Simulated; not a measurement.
# RbFeF3: the cost of one run

Method: DFT PBE+U (U_eff = 4 eV on Fe 3d), scalar-relativistic, plane waves, PAW.

These runs use a low cutoff (300 eV) and a coarse mesh on purpose, to show what cheap settings give: their numbers aren't properties of the material.

## 1. The structure to begin with

Symmetry: Pm-3m, No. 221, cubic system. The conventional cell has a = 4.221 Å, b = 4.221 Å, c = 4.221 Å, α = 90.00°, β = 90.00°, γ = 90.00°. Around Rb (site symmetry m-3m) lie 12 F at 2.98 Å. Around Fe (site symmetry m-3m) lie 6 F at 2.11 Å. F (site symmetry 4/mmm) has 2 Fe at 2.11 Å and 4 Rb at 2.98 Å as nearest neighbours.

Coordinates:

```cif
data_structure
_symmetry_space_group_name_H-M 'P 1'
_symmetry_Int_Tables_number 1
_cell_length_a 4.2207
_cell_length_b 4.2207
_cell_length_c 4.2207
_cell_angle_alpha 90.000
_cell_angle_beta 90.000
_cell_angle_gamma 90.000
_cell_volume 75.19
loop_
_atom_site_label
_atom_site_type_symbol
_atom_site_fract_x
_atom_site_fract_y
_atom_site_fract_z
_atom_site_occupancy
Rb1 Rb 0.00000 0.00000 0.00000 1
Fe1 Fe 0.50000 0.50000 0.50000 1
F1 F 0.00000 0.50000 0.50000 1
F2 F 0.50000 0.00000 0.50000 1
F3 F 0.50000 0.50000 0.00000 1
```

The moments start at Fe 4.00 μB.

## 2. First run, at the start cell

The input, input.yaml:

```yaml
crystal:
  lattice:
    - [4.220695, 0.0, 0.0]
    - [0.0, 4.220695, 0.0]
    - [0.0, 0.0, 4.220695]
  atoms:
    - { symbol: Rb, position: [0.0, 0.0, 0.0] }
    - { symbol: Fe, position: [0.5, 0.5, 0.5], spin: 4.0 }
    - { symbol: F, position: [0.0, 0.5, 0.5] }
    - { symbol: F, position: [0.5, 0.0, 0.5] }
    - { symbol: F, position: [0.5, 0.5, 0.0] }
basis:
  ecutwfc: 300
  ecutrho_ratio: 4
kpoints:
  mp_grid: { grid: [3, 3, 3] }
hamiltonian:
  xc: pbe
  hubbard: { sites: [{ species: Fe, l: d, u_eff: 4.0 }] }
scf:
  occupations: { method: gaussian, width: 0.05 }
output:
  forces: true
  stress: true
  eigenvalues: true
  populations: true
  hubbard: { sites: [{ species: Fe, l: d }] }
magnetization:
  spin_polarized: true
```

Started as:

```sh
$ dft run input.yaml --threads 2 --pin off --max-ram 5120MiB --backend cpu --events-out ev --progress --plain --runs-dir out
```

What time and memory should one allow on 2 threads of Intel Xeon Platinum 8259CL at 2.50GHz (Skylake/Cascade Lake), shared host?

About 13 s, with a peak of 0.44 GiB.
